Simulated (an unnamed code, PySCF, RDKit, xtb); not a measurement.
# Isomers of NbN3H5F, a sample narrowed down

A sample of isomers of NbN3H5F is drawn. Aim: find which of them has the lowest free energy at 298.15 K, then its properties. The sample is small against all isomers, and the most stable one of this formula need not be in it. One structure proposed beforehand is put among the starts (marked given), to see whether the search confirms or beats it.

Plan: many cheap relaxations first (GFN2-xTB), then density-functional screening, relaxation at PBE0-D4/def2-SVP, vibrations (at GFN2-xTB) and a final energy. The numbers are computed, not measured.

1 further run of the same task is left out (set aside as unsound or not needed).

## (1) Candidates

Isomers were drawn by moving bonds and hydrogen atoms under normal valences; this is a sample, not all of them. O–O, O–halogen and N–halogen bonds and N–N–N chains are not drawn. That gives 1 candidate.

| label | SMILES | spin |
| --- | --- | --- |
| c119 | [NH]=[Nb]([NH2])([NH2])[F] | singlet |

Candidates are built by distance geometry, with a force field where one applies, in up to four conformers (letters a to d). 6 more come from a given structure, shaken or with two atoms exchanged.

## (2) First filter: tight binding

All 8 starts are relaxed the same way. One of them, c545 (given structure shaken), in full:

start.xyz

```xyz
10
c545
F     -1.666601    -0.096047    -1.889108
N     -1.783841     0.982756     0.589106
N     -0.495114    -1.930154     0.094944
N      1.680711     1.010662    -1.738049
Nb    -0.637689     0.045773    -0.441246
H     -1.299164     1.439174     1.358073
H      0.207663    -2.249782     0.232973
H      0.358853    -1.565125     1.183963
H      0.831484     1.426515    -0.660821
H      1.594094     0.740632    -0.209217
```

Started as:

```sh
$ xtb start.xyz --gfn 2 --opt
```

What it wrote (excerpt; [...] marks lines left out):

```text
* xtb version 6.7.1
[...]
          :  # basis functions                  31          :
[...]
          :  # electrons                        32          :
[...]
          :  Hamiltonian                  GFN2-xTB          :
[...]
          :  net charge                          0          :
          :  unpaired electrons                  0          :
[...]
   *** convergence criteria satisfied after 70 iterations ***
[...]
   *** GEOMETRY OPTIMIZATION CONVERGED AFTER 40 ITERATIONS ***
[...]
   *** convergence criteria satisfied after 3 iterations ***
[...]
         ::                     SUMMARY                     ::
         :::::::::::::::::::::::::::::::::::::::::::::::::::::
         :: total energy             -17.920681239819 Eh    ::
         :: gradient norm              0.000597282964 Eh/a0 ::
         :: HOMO-LUMO gap              3.611020331420 eV    ::
         ::.................................................::
         :: SCC energy               -18.055983955057 Eh    ::
         :: -> isotropic ES            0.065353938220 Eh    ::
         :: -> anisotropic ES          0.004009273388 Eh    ::
         :: -> anisotropic XC         -0.003043108643 Eh    ::
         :: -> dispersion             -0.005521742790 Eh    ::
         :: repulsion energy           0.135302715238 Eh    ::
         :: add. restraining           0.000000000000 Eh    ::
         :: total charge              -0.000000000000 e     ::
         :::::::::::::::::::::::::::::::::::::::::::::::::::::
[...]
        16        2.0000           -0.3970284             -10.8037 (HOMO)
        17                         -0.2643259              -7.1927 (LUMO)
[...]
     #   Z          covCN         q      C6AA      α(0)
     1   9          0.670    -0.335    12.748     4.215
     2   7          1.643    -0.299    28.317     7.848
     3   7          2.502    -0.346    28.952     7.991
     4   7          2.502    -0.346    28.954     7.991
     5  41          3.050     0.366   357.542    39.950
     6   1          0.861     0.218     1.017     1.580
     7   1          0.871     0.180     1.214     1.726
     8   1          0.863     0.191     1.152     1.681
     9   1          0.863     0.191     1.153     1.682
    10   1          0.871     0.180     1.215     1.726
[...]
     #   Z sym  total        # sym  WBO       # sym  WBO       # sym  WBO
 ---------------------------------------------------------------------------
     1   9      1.176 --     5      1.010
     2   7      3.503 --     5      2.455     6      0.872
     3   7      3.312 --     5      1.297     8      0.910     7      0.904
     4   7      3.312 --     5      1.296     9      0.910    10      0.904
     5  41      6.353 --     2      2.455     3      1.297     4      1.296
                             1      1.010
     6   1      0.952 --     2      0.872
     7   1      0.968 --     3      0.904
     8   1      0.964 --     3      0.910
     9   1      0.964 --     4      0.910
    10   1      0.968 --     4      0.904
 ---------------------------------------------------------------------------
[...]
molecular dipole:
                 x           y           z       tot (Debye)
 q only:        1.095       0.099       1.178
   full:        1.452      -0.675      -0.016       4.070
molecular quadrupole (traceless):
[...]
          | TOTAL ENERGY              -17.920681239819 Eh   |
          | GRADIENT NORM               0.000597282964 Eh/α |
          | HOMO-LUMO GAP               3.611020331420 eV   |
           -------------------------------------------------
[...]
```

## (3) What the search left

7 of the 8 relaxations converged; 5 ended on a minimum already found. 2 distinct structures remain:

| label | start | SMILES after | spin | energy (kcal/mol) | note |
| --- | --- | --- | --- | --- | --- |
| c119a | given | [NH]=[Nb]([NH2])([NH2])[F] | singlet | 0.0 |  |
| c708 | altered | [FH].[N][Nb]([NH2])[NH2] ‡ | singlet | 82.4 | loosely bound |

‡ marks the bonded skeleton alone, with all bonds drawn single: no Lewis structure was assigned that passes a check against the bond lengths.

## (4) Single points on the low minima

A choice of the minima (the low ones first, few conformers of a pattern, up to a cap) and the lowest that fell apart get a single point at r2SCAN-D4/def2-SVP on the tight-binding geometry, and one at HF/STO-3G for comparison. The lowest singlets are also tried as triplets at the same geometry (label ending in t). The first, c119a:

input.yaml

```yaml
crystal:
  periodic: [false, false, false]
  atoms:
    - {symbol: F, position_ang: [-1.344431, -0.382649, -1.952070]}
    - {symbol: N, position_ang: [-1.196443, 1.188140, 0.697248]}
    - {symbol: "N", position_ang: [-0.174532, -1.562770, 0.768401]}
    - {symbol: "N", position_ang: [1.336932, 0.847900, -0.746608]}
    - {symbol: Nb, position_ang: [-0.407618, 0.021482, -0.372700]}
    - {symbol: H, position_ang: [-1.742627, 1.865156, 1.229429]}
    - {symbol: H, position_ang: [0.298895, -2.400580, 0.421247]}
    - {symbol: H, position_ang: [-0.453280, -1.738041, 1.732075]}
    - {symbol: H, position_ang: [1.732146, 1.737862, -0.449074]}
    - {symbol: H, position_ang: [2.034058, 0.372300, -1.325048]}
basis:
  gaussian: {orbitals: def2-SVP}
scf: {lower_state_search: "off"}
magnetization: {spin_polarized: false}
hamiltonian: {xc: {name: r2SCAN}, dispersion: d4}
output: {orbitals: {seedname: orbitals}}
```

Started as:

```sh
$ dft run input.yaml --threads 2 --pin off --max-ram 5220MiB --events-out events.jsonl --progress --plain --runs-dir runs
```

What it wrote (excerpt; [...] marks lines left out):

```text
Warning: RAYON_NUM_THREADS=2 ignored (pool sized by the plan → 2); use --threads N
Functional definition: r2SCAN
  name "r2SCAN"
[...]
1231 factors; their error is unknown
[...]
mean field -8815.11106992 eV, -323.9493567227 hartree, gradient 3.9e-6 eV, S^2 0.000000; 0 other end points of the search recorded, 0 dependent functions left out
reference -8815.11109853 eV, -323.9493577741 hartree; 24, 24 occupied and 88, 88 virtual orbitals, 1231 factors
Total energy: -8815.16530559 eV, -323.9513498466 hartree
Checks for a lower state left out: stability, starts, cluster_reference, orbital_swaps, neighbouring_geometries, increment
```

It took 2.6 s on 2 threads of Arm Neoverse V1, shared host; peak memory 0.14 GiB.

Relative energies in kcal/mol, each column from its lowest structure that stays in one piece:

| label | SMILES | spin | GFN2-xTB | HF/STO-3G | r2SCAN-D4/def2-SVP |
| --- | --- | --- | --- | --- | --- |
| c119a | [NH]=[Nb]([NH2])([NH2])[F] | singlet | 0.0 | 0.0 | 0.0 |
| c708 | [FH].[N][Nb]([NH2])[NH2] ‡ | singlet | 82.4 | 131.1 | 88.0 |
| c119at | [NH]=[Nb]([NH2])([NH2])[F] | triplet | – | – | 105.8 |
| c708t | [FH].[N][Nb]([NH2])[NH2] ‡ | triplet | – | – | 135.9 |

‡ marks the bonded skeleton alone, with all bonds drawn single: no Lewis structure was assigned that passes a check against the bond lengths.

## (5) Relaxing the best candidates

3 candidates are relaxed at PBE0-D4/def2-SVP (chosen among the lowest in one piece, with other spins of them). The first, c119a:

Edit input.yaml of step 4 so:

```diff
@@ -6,3 +6,3 @@
     - {symbol: "N", position_ang: [-0.174532, -1.562770, 0.768401]}
-    - {symbol: "N", position_ang: [1.336932, 0.847900, -0.746608]}
+    - {symbol: N, position_ang: [1.336932, 0.847900, -0.746608]}
     - {symbol: Nb, position_ang: [-0.407618, 0.021482, -0.372700]}
@@ -14,6 +14,13 @@
 basis:
-  gaussian: {orbitals: def2-SVP}
-scf: {lower_state_search: "off"}
-magnetization: {spin_polarized: false}
-hamiltonian: {xc: {name: r2SCAN}, dispersion: d4}
-output: {orbitals: {seedname: orbitals}}
+  gaussian:
+    orbitals: def2-SVP
+magnetization:
+  spin_polarized: false
+  initial_magnetization: 0
+hamiltonian:
+  xc: pbe0
+  dispersion: d4
+scf:
+  lower_state_search: "off"
+relax:
+  f_tol: 0.006
```

Started as:

```sh
$ dft run input.yaml --threads 2 --pin off --max-ram 5220MiB --events-out events.jsonl --progress --plain --runs-dir runs
```

What it wrote (excerpt; [...] marks lines left out):

```text
Warning: RAYON_NUM_THREADS=2 ignored (pool sized by the plan → 2); use --threads N
[...]
Functional definition: PBE0
  name "PBE0"
[...]
1245 factors; integrals over basis functions are off by at most 3.5e-4 eV
[...]
mean field -8809.53535991 eV, -323.7444531593 hartree, gradient 5.3e-6 eV, S^2 0.000000; 0 other end points of the search recorded, 0 dependent functions left out
[...]
reference -8809.53541903 eV, -323.7444553317 hartree; 24, 24 occupied and 88, 88 virtual orbitals, 1245 factors
relax step   1: F+E_penalty+E_count = -8809.72100331 eV  Δ(F+E_penalty+E_count) = +0.000e0 eV  max|allowed force component| = 1.648e0 eV/Å  Δτ_max = 0.0000 Å  (18 SCF iters, accepted)
[...]
relax step   3: F+E_penalty+E_count = -8809.76963675 eV  Δ(F+E_penalty+E_count) = -5.693e-3 eV  max|allowed force component| = 1.846e-1 eV/Å  Δτ_max = 0.0439 Å  (22 SCF iters, accepted)
[...]
Atom 1 at    -1.175947     1.191651     0.722856 Å, force    -0.000187    -0.001184    -0.000595 eV/Å
Atom 2 at    -0.186464    -1.593402     0.751389 Å, force    -0.002673    -0.000260    -0.000318 eV/Å
Atom 3 at     1.344725     0.847676    -0.782045 Å, force    -0.001777     0.000800    -0.000924 eV/Å
Atom 4 at    -0.397243     0.041037    -0.331342 Å, force    -0.001206     0.002290    -0.000213 eV/Å
Atom 5 at    -1.778542     1.862087     1.189241 Å, force     0.000588     0.000323     0.000281 eV/Å
Atom 6 at     0.303014    -2.424675     0.425515 Å, force     0.001218    -0.000402    -0.000132 eV/Å
Atom 7 at    -0.449835    -1.716454     1.724079 Å, force     0.001402     0.000571    -0.000233 eV/Å
Atom 8 at     1.712697     1.730134    -0.440729 Å, force    -0.000046    -0.000964     0.000680 eV/Å
Atom 9 at     2.058246     0.373723    -1.332552 Å, force     0.000920    -0.000806     0.000092 eV/Å
Dipole moment:     0.450189    -0.091491     0.304456 e Å
Checks for a lower state left out: stability, starts, cluster_reference, orbital_swaps, neighbouring_geometries, increment
```

Run time: 27 s. Hardware: 2 threads of Arm Neoverse V1, shared host; peak memory 0.23 GiB.

Energy change by step (eV): 0.0000, -0.0429, -0.0486, -0.0479, -0.0531, -0.0533, -0.0534, -0.0534, -0.0533, -0.0534.

After the run. Bond lengths: F1–Nb5 1.898 Å, N2–Nb5 1.744 Å, N3–Nb5 1.972 Å, N4–Nb5 1.972 Å, N2–H6 1.015 Å, N3–H7 1.018 Å, N3–H8 1.015 Å, N4–H9 1.015 Å, N4–H10 1.018 Å. Some angles: F1–Nb5–N2 115.1°, F1–Nb5–N3 109.7°, F1–Nb5–N4 109.7°, N2–Nb5–N3 105.2°, N2–Nb5–N4 105.2°, N3–Nb5–N4 111.7°, Nb5–N2–H6 168.1°, Nb5–N3–H7 123.5°, Nb5–N3–H8 126.8°, Nb5–N4–H9 126.8°.

## (6) The relaxed candidates

| label | spin | r2SCAN-D4/def2-SVP (kcal/mol) | PBE0-D4/def2-SVP, relaxed (kcal/mol) | time | note |
| --- | --- | --- | --- | --- | --- |
| c119a | singlet | 0.0 | 0.0 | 27 s |  |
| c708 | singlet | 88.0 | 0.0 | 78 s | same minimum as c119a |
| c119at | triplet | 105.8 | 68.1 | 3 min |  |

c119a: Bond lengths: F1–Nb5 1.898 Å, N2–Nb5 1.744 Å, N3–Nb5 1.972 Å, N4–Nb5 1.972 Å, N2–H6 1.015 Å, N3–H7 1.018 Å, N3–H8 1.015 Å, N4–H9 1.015 Å, N4–H10 1.018 Å. Some angles: F1–Nb5–N2 115.1°, F1–Nb5–N3 109.7°, F1–Nb5–N4 109.7°, N2–Nb5–N3 105.2°, N2–Nb5–N4 105.2°, N3–Nb5–N4 111.7°, Nb5–N2–H6 168.1°, Nb5–N3–H7 123.5°, Nb5–N3–H8 126.8°, Nb5–N4–H9 126.8°.

c708: Bond lengths: F1–Nb5 1.898 Å, N2–Nb5 1.744 Å, N3–Nb5 1.972 Å, N4–Nb5 1.972 Å, N2–H6 1.015 Å, N3–H7 1.015 Å, N3–H8 1.018 Å, N4–H9 1.015 Å, N4–H10 1.018 Å. Some angles: F1–Nb5–N2 115.1°, F1–Nb5–N3 109.7°, F1–Nb5–N4 109.7°, N2–Nb5–N3 105.2°, N2–Nb5–N4 105.2°, N3–Nb5–N4 111.7°, Nb5–N2–H6 168.2°, Nb5–N3–H7 126.8°, Nb5–N3–H8 123.5°, Nb5–N4–H9 126.8°.

c119at: Bond lengths: F1–Nb5 1.900 Å, N2–Nb5 2.011 Å, N3–Nb5 1.958 Å, N4–Nb5 1.966 Å, N2–H6 1.031 Å, N3–H7 1.020 Å, N3–H8 1.018 Å, N4–H9 1.021 Å, N4–H10 1.019 Å. Some angles: F1–Nb5–N2 115.0°, F1–Nb5–N3 108.6°, F1–Nb5–N4 120.6°, N2–Nb5–N3 109.2°, N2–Nb5–N4 101.2°, N3–Nb5–N4 101.0°, Nb5–N2–H6 123.4°, Nb5–N3–H7 125.7°, Nb5–N3–H8 124.8°, Nb5–N4–H9 123.9°.

## (7) Are they minima? Harmonic frequencies

The lowest few in one piece go on as finalists. In this search the thermal terms come from GFN2-xTB at its own nearest minimum. The first, c119a:

start.xyz

```xyz
10
c119a
F     -1.347550    -0.362978    -1.923512
N     -1.175947     1.191651     0.722856
N     -0.186464    -1.593402     0.751389
N      1.344725     0.847676    -0.782045
Nb    -0.397243     0.041037    -0.331342
H     -1.778542     1.862087     1.189241
H      0.303014    -2.424675     0.425515
H     -0.449835    -1.716454     1.724079
H      1.712697     1.730134    -0.440729
H      2.058246     0.373723    -1.332552
```

Started as:

```sh
$ xtb start.xyz --gfn 2 --ohess tight
```

What it wrote (excerpt; [...] marks lines left out):

```text
* xtb version 6.7.1
[...]
          :  # basis functions                  31          :
[...]
          :  # electrons                        32          :
[...]
          :  Hamiltonian                  GFN2-xTB          :
[...]
          :  net charge                          0          :
          :  unpaired electrons                  0          :
[...]
   *** convergence criteria satisfied after 34 iterations ***
[...]
   *** GEOMETRY OPTIMIZATION CONVERGED AFTER 9 ITERATIONS ***
[...]
   *** convergence criteria satisfied after 3 iterations ***
[...]
         ::                     SUMMARY                     ::
         :::::::::::::::::::::::::::::::::::::::::::::::::::::
         :: total energy             -17.920684846137 Eh    ::
         :: gradient norm              0.000204775294 Eh/a0 ::
         :: HOMO-LUMO gap              3.612643274618 eV    ::
         ::.................................................::
         :: SCC energy               -18.056033526965 Eh    ::
         :: -> isotropic ES            0.065319396239 Eh    ::
         :: -> anisotropic ES          0.004033142929 Eh    ::
         :: -> anisotropic XC         -0.003029297055 Eh    ::
         :: -> dispersion             -0.005521335346 Eh    ::
         :: repulsion energy           0.135348680828 Eh    ::
         :: add. restraining           0.000000000000 Eh    ::
         :: total charge              -0.000000000000 e     ::
         :::::::::::::::::::::::::::::::::::::::::::::::::::::
[...]
        16        2.0000           -0.3970784             -10.8051 (HOMO)
        17                         -0.2643161              -7.1924 (LUMO)
[...]
molecular dipole:
                 x           y           z       tot (Debye)
 q only:        1.019       0.134       1.231
   full:        1.388      -0.781       0.143       4.063
molecular quadrupole (traceless):
[...]
          | TOTAL ENERGY              -17.920684846136 Eh   |
          | TOTAL ENTHALPY            -17.850343873545 Eh   |
          | TOTAL FREE ENERGY         -17.893082967501 Eh   |
          | GRADIENT NORM               0.000204790341 Eh/α |
[...]
```

## (8) Zero-point energy and free-energy terms

As xtb prints them, at 298.15 K, with its own treatment of low modes:

| label | SMILES | spin | lowest mode (cm⁻¹) | zero-point (kcal/mol) | G − E (kcal/mol) |
| --- | --- | --- | --- | --- | --- |
| c119a | [NH]=[Nb]([NH2])([NH2])[F] | singlet | 126 | 38.0 | 17.3 |
| c119at | [NH]=[Nb]([NH2])([NH2])[F] | triplet | 35 | 37.4 | 16.4 |

## (9) Energies at the top level

Single points at CCSD(T)/def2-SVP + MP2/def2-TZVPP - MP2/def2-SVP on the refined geometries decide the order.

c119a, CCSD(T)/def2-SVP:

input.yaml

```yaml
crystal:
  periodic: [false, false, false]
  atoms:
    - {symbol: F, position_ang: [-1.347550, -0.362978, -1.923512]}
    - {symbol: "N", position_ang: [-1.175947, 1.191651, 0.722856]}
    - {symbol: "N", position_ang: [-0.186464, -1.593402, 0.751389]}
    - {symbol: "N", position_ang: [1.344725, 0.847676, -0.782045]}
    - {symbol: Nb, position_ang: [-0.397243, 0.041037, -0.331342]}
    - {symbol: H, position_ang: [-1.778542, 1.862087, 1.189241]}
    - {symbol: H, position_ang: [0.303014, -2.424675, 0.425515]}
    - {symbol: H, position_ang: [-0.449835, -1.716454, 1.724079]}
    - {symbol: H, position_ang: [1.712697, 1.730134, -0.440729]}
    - {symbol: H, position_ang: [2.058246, 0.373723, -1.332552]}
basis:
  gaussian:
    orbitals: def2-SVP
magnetization:
  spin_polarized: false
  initial_magnetization: 0
correlation:
  method: ccsd_t
  frozen_orbitals: {F: 1, Nb: 0, H: 0, "N": 1}
```

Started as:

```sh
$ dft run input.yaml --threads 2 --pin off --max-ram 5220MiB --events-out events.jsonl --progress --plain --runs-dir runs
```

What it wrote (excerpt; [...] marks lines left out):

```text
Warning: RAYON_NUM_THREADS=2 ignored (pool sized by the plan → 2); use --threads N
Functional definition: HF
  name "HF"
[...]
1143 factors; integrals over basis functions are off by at most 1.2e-3 eV
[...]
mean field -8761.69545132 eV, -321.9863689456 hartree, gradient 2.5e-6 eV, S^2 0.000000; 0 other end points of the search recorded, 0 dependent functions left out
4 core orbitals not correlated: weight in the atoms' cores, before any rotation towards them, 1.000 or more for the frozen orbitals, at most 0.000 for the correlated occupied ones
reference -8761.69545132 eV, -321.9863689456 hartree; 20, 20 occupied and 88, 88 virtual orbitals, 1143 factors
second order -28.54066042 eV of doubles, -0.00000000 eV of singles
cycle   1  -27.11131249 eV  change     1.4e0 eV  update   2.2e-1
[...]
cycle  12  -28.41977183 eV  change    1.0e-5 eV  update   9.6e-6
perturbative correction -1.16713078 eV, -0.0428912652 hartree
Total energy: -8791.28235394 eV, -323.0736675620 hartree
```

Run time: 28 s. Hardware: 2 threads of Arm Neoverse V1, shared host; peak memory 0.71 GiB.

## (10) c119a at MP2/def2-TZVPP

input.yaml

```yaml
crystal:
  periodic: [false, false, false]
  atoms:
    - {symbol: F, position_ang: [-1.347550, -0.362978, -1.923512]}
    - {symbol: "N", position_ang: [-1.175947, 1.191651, 0.722856]}
    - {symbol: N, position_ang: [-0.186464, -1.593402, 0.751389]}
    - {symbol: N, position_ang: [1.344725, 0.847676, -0.782045]}
    - {symbol: Nb, position_ang: [-0.397243, 0.041037, -0.331342]}
    - {symbol: H, position_ang: [-1.778542, 1.862087, 1.189241]}
    - {symbol: H, position_ang: [0.303014, -2.424675, 0.425515]}
    - {symbol: H, position_ang: [-0.449835, -1.716454, 1.724079]}
    - {symbol: H, position_ang: [1.712697, 1.730134, -0.440729]}
    - {symbol: H, position_ang: [2.058246, 0.373723, -1.332552]}
basis:
  gaussian:
    orbitals: def2-TZVPP
correlation:
  method: mp2
  frozen_orbitals: {F: 1, Nb: 0, H: 0, "N": 1}
```

Started as:

```sh
$ dft run input.yaml --threads 2 --pin off --max-ram 5220MiB --events-out events.jsonl --progress --plain --runs-dir runs
```

What it wrote:

```text
Warning: RAYON_NUM_THREADS=2 ignored (pool sized by the plan → 2); use --threads N
[... 2 set-up lines as earlier in the session ...]
  exchange = exact_x
  correlation = 0
1556 factors; integrals over basis functions are off by at most 1.1e-3 eV
mean field evaluation 1: about -8760.7294 eV, gradient 7.5e1 eV
mean field evaluation 2: about -8760.8764 eV, gradient 7.5e1 eV
mean field evaluation 4: about -8770.8060 eV, gradient 1.3e1 eV
mean field evaluation 8: about -8771.1936 eV, gradient 1.1e0 eV
mean field evaluation 16: about -8771.1969 eV, gradient 6.8e-6 eV
mean field -8771.19692102 eV, -322.3355415168 hartree, gradient 6.8e-6 eV, S^2 0.000000; 0 other end points of the search recorded, 0 dependent functions left out
4 core orbitals not correlated: weight in the atoms' cores, before any rotation towards them, 1.000 or more for the frozen orbitals, at most 0.000 for the correlated occupied ones
reference -8771.19692102 eV, -322.3355415168 hartree; 20, 20 occupied and 226, 226 virtual orbitals, 1556 factors
second order -37.45545195 eV of doubles, -0.00000000 eV of singles
Total energy: -8808.65237298 eV, -323.7120039878 hartree
```

Wall time 6.9 s (2 threads of Arm Neoverse V1, shared host); peak memory 0.6 GiB.

(Continued in part 2 of 2.)
